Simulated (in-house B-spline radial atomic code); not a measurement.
# Bi⁴⁺: parity violation, electron EDM and field shifts

Aim: for Bi⁴⁺, one electron outside the core [Xe] 4f14 5d10, the dipole amplitudes that the weak charge of the nucleus induces, the enhancement of an electron EDM and the field-shift constants, at three levels.

The numbers are computed with an in-house B-spline radial atomic code, version 1 (Dirac-Hartree-Fock, RPA and Brueckner orbitals, sums over states, B-spline basis), except any that are marked as measured or tabulated.

## (1) The system

```
element     : bismuth (Z = 83)
charge      : +4
closed core : [Xe] 4f14 5d10
nucleus     : mass number 209, rms radius 5.521 fm
```

## (2) The run

The run's settings:

```ini
basis_form = 2
Z = 83
core_configuration = [Xe] 4f14 5d10
rms_radius = 5.5211
mass_number = 209
speed_of_light = 137.035999084
box_radius = 14.0
lmax = 6
intervals = 62
virtual_cutoff = 13778.0
```

On the command line:

```bash
python run_mb.py task.json out
```

From the run's result record (rounded, not every field):

```text
{
  "status": "converged",
  "levels_used [hartree]": {
    "6s1/2": [-1.986869, -2.060409],
    "7s1/2": [-0.9759298, -0.992536],
    "8s1/2": [-0.5908039, -0.5975928],
    "6p1/2": [-1.600067, -1.660568],
    "7p1/2": [-0.8387904, -0.8535221],
    "8p1/2": [-0.5236624, -0.5300626],
    "6p3/2": [-1.480407, -1.53105],
    "7p3/2": [-0.7961242, -0.8093608],
    "8p3/2": [-0.5022736, -0.5082154],
    "6d3/2": [-1.017295, -1.038827],
    "7d3/2": [-0.6032011, -0.6109188],
    "8d3/2": [-0.3945423, -0.3990581],
    "6d5/2": [-1.003053, -1.023327],
    "7d5/2": [-0.5966523, -0.6040629],
    "8d5/2": [-0.3902649, -0.3946875]
  },
  "lowest_core_excitation [hartree]": 0.722753
}
```

It took 2.1 min on 1 thread of Arm Neoverse N1, shared host; peak memory 0.36 GiB.

States that the finite box pushes up (8d3/2, 8d5/2) are left out of the tables; the next lower states can be squeezed a little too.

Valence levels (eV):

| state | DHF | Brueckner | shift |
| --- | --- | --- | --- |
| 6s1/2 | -54.0655 | -56.0666 | -2.00 |
| 7s1/2 | -26.5564 | -27.0083 | -0.452 |
| 8s1/2 | -16.0766 | -16.2613 | -0.185 |
| 6p1/2 | -43.5400 | -45.1863 | -1.65 |
| 7p1/2 | -22.8246 | -23.2255 | -0.401 |
| 8p1/2 | -14.2496 | -14.4237 | -0.174 |
| 6p3/2 | -40.2839 | -41.6620 | -1.38 |
| 7p3/2 | -21.6636 | -22.0238 | -0.360 |
| 8p3/2 | -13.6676 | -13.8292 | -0.162 |

## (3) Weak-charge mixing

In the record:

```text
{
  "pnc": [
    ["7s1/2", "6s1/2", 0.028663, 0.024545, 0.022849],
    ["6d3/2", "6s1/2", 0.13497, 0.12575, 0.12578],
    ["7p1/2", "6p1/2", 0.037686, 0.037516, 0.036792],
    ["6p3/2", "6p1/2", 0.23247, 0.21163, 0.20968],
    ["8s1/2", "6s1/2", 0.012525, 0.0090776, 0.0083865]
  ]
}
```

Size of E1 per unit weak charge (10⁻¹¹ e bohr):

```csv
pair of states,DHF,RPA,Brueckner + RPA
7s1/2 – 6s1/2,0.02866,0.02455,0.02285
6d3/2 – 6s1/2,0.1350,0.1258,0.1258
7p1/2 – 6p1/2,0.03769,0.03752,0.03679
6p3/2 – 6p1/2,0.2325,0.2116,0.2097
8s1/2 – 6s1/2,0.01252,0.009078,0.008386
```

## (4) T-violating constants

The record's fields for this part:

```text
{
  "edm": [
    ["6s1/2", 407.44, 349.35, 351.18, -2.4107, -2.0839, -2.0947],
    ["7s1/2", 764.48, 790.69, 785.63, -4.5233, -4.699, -4.668],
    ["6p1/2", -510.54, -464.05, -459.58, 3.0207, 2.7673, 2.7405],
    ["7p1/2", -891.66, -937.44, -932.01, 5.2759, 5.5697, 5.5364]
  ]
}
```

Enhancement factor of the electron EDM:

```csv
state,DHF,RPA,Brueckner + RPA
6s1/2,407.4,349.4,351.2
7s1/2,764.5,790.7,785.6
6p1/2,-510.5,-464.1,-459.6
7p1/2,-891.7,-937.4,-932.0
```

## (5) Response to the nuclear radius

In the record:

```text
{
  "field_shift [state, GHz/fm^2 (three levels)]": [
    ["6s1/2", 143.29, 151.02, 158.64],
    ["7s1/2", 42.772, 44.345, 45.384],
    ["6p1/2", 9.6596, 7.6941, 8.2089],
    ["7p1/2", 3.2959, 2.2692, 2.3112],
    ["6p3/2", 0.0002339, -1.9362, -2.1738],
    ["7p3/2", 8.619e-05, -0.90783, -0.96924],
    ["6d3/2", 9.6122e-07, -2.1475, -2.4285],
    ["7d3/2", 4.4119e-07, -0.9636, -1.0464],
    ["6d5/2", -3.4007e-08, -2.1903, -2.4638],
    ["7d5/2", -2.0682e-08, -0.98563, -1.0675]
  ]
}
```

Field-shift constants (GHz/fm²):

| state | DHF | RPA | Brueckner + RPA |
| --- | --- | --- | --- |
| 6s1/2 | 143.3 | 151.0 | 158.6 |
| 7s1/2 | 42.77 | 44.34 | 45.38 |
| 6p1/2 | 9.660 | 7.694 | 8.209 |
| 7p1/2 | 3.296 | 2.269 | 2.311 |
| 6p3/2 | 0.0002339 | -1.936 | -2.174 |
| 7p3/2 | 8.619e-05 | -0.9078 | -0.9692 |
| 6d3/2 | 9.612e-07 | -2.147 | -2.429 |
| 7d3/2 | 4.412e-07 | -0.9636 | -1.046 |

## (6) Outcome

| quantity | value |
| --- | --- |
| E1 (7s1/2 – 6s1/2) per unit weak charge | 0.02285 × 10⁻¹¹ e bohr |
| EDM enhancement, 6s1/2 | 351.2 |
| atomic EDM per C_SP and nucleon, 6s1/2 | -2.095 × 10⁻²⁰ e cm |
| field shift, 6s1/2 | 158.6 GHz/fm² |

What this shows: The 7s1/2 – 6s1/2 amplitude changes by -14 % from DHF to RPA and by -6.9 % more on Brueckner orbitals. The EDM enhancement of 6s1/2 is 351, so in that state the EDM exceeds the electron's own. These effects come from s and p1/2 electrons at the nucleus and grow steeply with Z. 6p3/2 has no density at the nucleus, so its DHF field shift is near zero; the RPA value, -1.94 GHz/fm², comes from the core's response and has the opposite sign to that of the s states. Breit, QED, the neutron skin and higher orders are left out.
